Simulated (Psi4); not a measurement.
# AgF (SMILES [F][Ag]) at SCS-MP2/def2-SVPD (Cholesky decomposition, core potential)

What is the vertical singlet–triplet gap of AgF at SCS-MP2/def2-SVPD (Cholesky decomposition, core potential)? 

The calculation is run with Psi4 1.11.

5 further runs of the same task are left out: 1 that didn't finish, 4 set aside as unsound or not needed.

## 1. Starting point

AgF: 2 atoms, total charge 0, spin state singlet. SMILES: `[F][Ag]`. The coordinates come from a PBE0-D4/def2-TZVP relaxation.

Bond lengths: F1–Ag2 1.986 Å.

## 2. The energy at SCS-MP2/def2-SVPD (Cholesky decomposition, core potential)

Input file calc.in:

```
memory 1600 MB

molecule molecule1 {
  0 1
  F      1.62516447    -0.63173544     0.80426744
  Ag    -1.56941755     0.51797393    -0.79651956
  units bohr
  symmetry c1
}

set {
  reference rhf
  scf_type cd
  num_frozen_docc 1
  mp2_type df
}

e_tot, wfn = energy('scs-mp2/def2-SVPD', return_wfn=True)
```

Command:

```sh
$ psi4 -i calc.in -o calc.out -n 1
```

calc.out (excerpt; [...] marks lines left out):

```text
[...]
    !!!  WARNING: ECP capability is in beta. Please check occupations closely.  !!!
[...]
  Running in c1 symmetry.
[...]
  Nuclear repulsion =   45.555955623270691
[...]
  Multiplicity = 1
[...]
  Nalpha       = 14
  Nbeta        = 14
[...]
    Number of basis functions: 57
[...]
   @RHF iter   1:  -245.33126773611076   -6.70305e-01   8.99864e-03 DIIS/ADIIS
[...]
   @RHF iter  12:  -245.44036460519320   -7.58860e-12   6.04602e-09 DIIS
[...]
    Orbital Energies [Eh]
    ---------------------
    Doubly Occupied:
       1A    -26.123353     2A     -4.365471     3A     -2.816789
       4A     -2.816788     5A     -2.815573     6A     -1.353304
       7A     -0.582987     8A     -0.561944     9A     -0.561944
      10A     -0.547818    11A     -0.547716    12A     -0.461468
      13A     -0.461468    14A     -0.435437
[...]
  @RHF Final Energy:  -245.44036460519320
   => Energetics <=
    Nuclear Repulsion Energy =             45.5559556232706910
    One-Electron Energy =                -493.0885194658112027
    Two-Electron Energy =                 202.0921992373473302
    Total Energy =                       -245.4403646051931958
[...]
 Multipole Moments:
 ------------------------------------------------------------------------------------
     Multipole            Electronic (a.u.)      Nuclear  (a.u.)        Total (a.u.)
 ------------------------------------------------------------------------------------
 L = 1.  Multiply by 2.5417464519 to convert [e a0] to [Debye]
 Dipole X            :         -0.0000000           -0.0000000           -0.0000000
 Dipole Y            :          0.0000000            0.0000000            0.0000000
 Dipole Z            :        -20.7344702           17.9231738           -2.8112963
 Magnitude           :                                                    2.8112963
[...]
	SCS-MP2 Total Energy (a.u.)        :  -245.93755387102308
	SOS-MP2 Total Energy (a.u.)        :  -245.87792032751682
	SCSN-MP2 Total Energy (a.u.)       :  -245.75522971490628
[...]
	SOS-PI-MP2 Total Energy (a.u.)     :  -245.95084628123743
[...]
	MP2 Total Energy (a.u.)            :  -245.98389500431503
[...]
```

It took 3.9 s on 1 thread of Intel Xeon Platinum 8259CL at 2.50GHz (Skylake/Cascade Lake), shared host; peak memory 0.25 GiB.

## 3. The triplet at the same level

Input file agf.xyz:

```xyz
2
AgF
F      0.860000    -0.334300     0.425600
Ag    -0.830500     0.274100    -0.421500
```

Input file run.py:

```python
import psi4

psi4.set_memory('1600 MB')
psi4.set_num_threads(1)
psi4.core.set_output_file('agf.out', False)

with open('agf.xyz') as f:
    atoms = ''.join(f.readlines()[2:])
geom = psi4.geometry('0 3\n' + atoms + 'symmetry c1')

psi4.set_options({
    'reference': 'uhf',
    'scf_type': 'cd',
    'num_frozen_docc': 1,
    'mp2_type': 'df',
})

energy_value = psi4.energy('scs-mp2/def2-SVPD', molecule=geom)
print('E =', round(energy_value, 9))
for k, v in sorted(psi4.core.scalar_variables().items()):
    print(f'{k:45s} {v:18.10f}')
```

Command:

```sh
$ python run.py
```

agf.out (excerpt; [...] marks lines left out):

```text
[...]
    !!!  WARNING: ECP capability is in beta. Please check occupations closely.  !!!
[...]
  Running in c1 symmetry.
[...]
  Nuclear repulsion =   45.555955651914481
[...]
  Multiplicity = 3
[...]
  Nalpha       = 15
  Nbeta        = 13
[...]
    Number of basis functions: 57
[...]
   @UHF iter   1:  -245.21490600516870   -5.57100e-01   8.75135e-03 ADIIS/DIIS
[...]
   @UHF iter  20:  -245.33735296808413   -1.65130e-11   9.00542e-09 DIIS
[...]
   @S^2 Observed:                2.010237215E+00
[...]
  @UHF Final Energy:  -245.33735296808413
   => Energetics <=
    Nuclear Repulsion Energy =             45.5559556519144806
    One-Electron Energy =                -489.7707024258650108
    Two-Electron Energy =                 198.8773938058664044
    Total Energy =                       -245.3373529680841330
  UHF NO Occupations:
  HONO-2 :   13  A 1.9963208
  HONO-1 :   14  A 1.0000000
[...]
 Multipole Moments:
 ------------------------------------------------------------------------------------
     Multipole            Electronic (a.u.)      Nuclear  (a.u.)        Total (a.u.)
 ------------------------------------------------------------------------------------
 L = 1.  Multiply by 2.5417464519 to convert [e a0] to [Debye]
 Dipole X            :          0.0000000           -0.0000000            0.0000000
 Dipole Y            :          0.0000000           -0.0000000            0.0000000
 Dipole Z            :        -19.1521925           17.9231738           -1.2290186
 Magnitude           :                                                    1.2290186
[...]
	SCS-MP2 Total Energy (a.u.)        :  -245.81848261254675
	SOS-MP2 Total Energy (a.u.)        :  -245.76054741703450
	SCSN-MP2 Total Energy (a.u.)       :  -245.64325080038878
[...]
	SOS-PI-MP2 Total Energy (a.u.)     :  -245.83107982519289
[...]
	MP2 Total Energy (a.u.)            :  -245.86382059541285
[...]
```

On the terminal:

```text
E = -245.818482613
CURRENT CORRELATION ENERGY                         -0.4811296445
CURRENT ENERGY                                   -245.8184826125
CURRENT REFERENCE ENERGY                         -245.3373529681
DD SOLVATION ENERGY                                 0.0000000000
HF KINETIC ENERGY                                 154.8726452991
HF POTENTIAL ENERGY                              -400.2099982672
HF TOTAL ENERGY                                  -245.3373529681
HF VIRIAL RATIO                                     2.5841232162
MP2 CORRELATION ENERGY                             -0.5264676273
MP2 DOUBLES ENERGY                                 -0.5264676273
MP2 OPPOSITE-SPIN CORRELATION ENERGY               -0.3526620408
MP2 SAME-SPIN CORRELATION ENERGY                   -0.1738055865
MP2 SINGLES ENERGY                                  0.0000000000
MP2 TOTAL ENERGY                                 -245.8638205954
NUCLEAR REPULSION ENERGY                           45.5559556519
ONE-ELECTRON ENERGY                              -489.7707024259
PCM POLARIZATION ENERGY                             0.0000000000
PE ENERGY                                           0.0000000000
SCF ITERATION ENERGY                             -245.3373529681
SCF ITERATIONS                                     20.0000000000
SCF TOTAL ENERGY                                 -245.3373529681
SCS(N)-MP2 CORRELATION ENERGY                      -0.3058978323
SCS(N)-MP2 TOTAL ENERGY                          -245.6432508004
SCS-MP2 CORRELATION ENERGY                         -0.4811296445
SCS-MP2 TOTAL ENERGY                             -245.8184826125
SCS-MP2-VDW CORRELATION ENERGY                     -0.5383102055
SCS-MP2-VDW TOTAL ENERGY                         -245.8756631736
SOS-MP2 CORRELATION ENERGY                         -0.4231944490
SOS-MP2 TOTAL ENERGY                             -245.7605474170
SOS-PI-MP2 CORRELATION ENERGY                      -0.4937268571
SOS-PI-MP2 TOTAL ENERGY                          -245.8310798252
TWO-ELECTRON ENERGY                               198.8773938059
```

Run time: 3.9 s. Hardware: 1 thread of Intel Xeon Platinum 8259CL at 2.50GHz (Skylake/Cascade Lake), shared host; peak memory 0.26 GiB.

## 4. What came out

At SCS-MP2/def2-SVPD (Cholesky decomposition, core potential), 1 core orbital frozen:

```
                                                           quantity          value
                                              singlet: total energy  -245.93755 Eh
                       singlet: HOMO energy (Hartree–Fock orbitals)      -11.85 eV
                       singlet: LUMO energy (Hartree–Fock orbitals)       -0.49 eV
                     singlet: HOMO–LUMO gap (Hartree–Fock orbitals)       11.35 eV
                singlet: correlation energy (1 core orbital frozen)     -497.2 mEh
                                              triplet: total energy  -245.81848 Eh
triplet: HOMO energy (Hartree–Fock orbitals) (highest over α and β)       -8.29 eV
 triplet: LUMO energy (Hartree–Fock orbitals) (lowest over α and β)       -1.27 eV
                triplet: correlation energy (1 core orbital frozen)     -481.1 mEh
                         triplet: ⟨S²⟩ of the reference determinant          2.010
                   vertical energy of the triplet above the singlet       3.240 eV
```

In words: At this shape the triplet lies 3.24 eV (313 kJ/mol) above the singlet.
